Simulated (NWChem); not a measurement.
```
        SMILES  formula  geometry optimised at
-  -----------  -------  ---------------------
A  C(Br)(Br)Cl  CHBr2Cl          PBE0/def2-SVP
B    Cl/C=C/Cl  C2H2Cl2          PBE0/def2-SVP
C      O=S(F)F     SOF2          PBE0/def2-SVP
D         ClBr     BrCl          PBE0/def2-SVP
```

Question: Rank by dipole moment, lowest first, as NWChem gives it at LDA (Slater exchange, VWN5)/def2-TZVPD.

Answer: B (0.00 D), D (0.45 D), A (0.91 D), C (1.54 D)
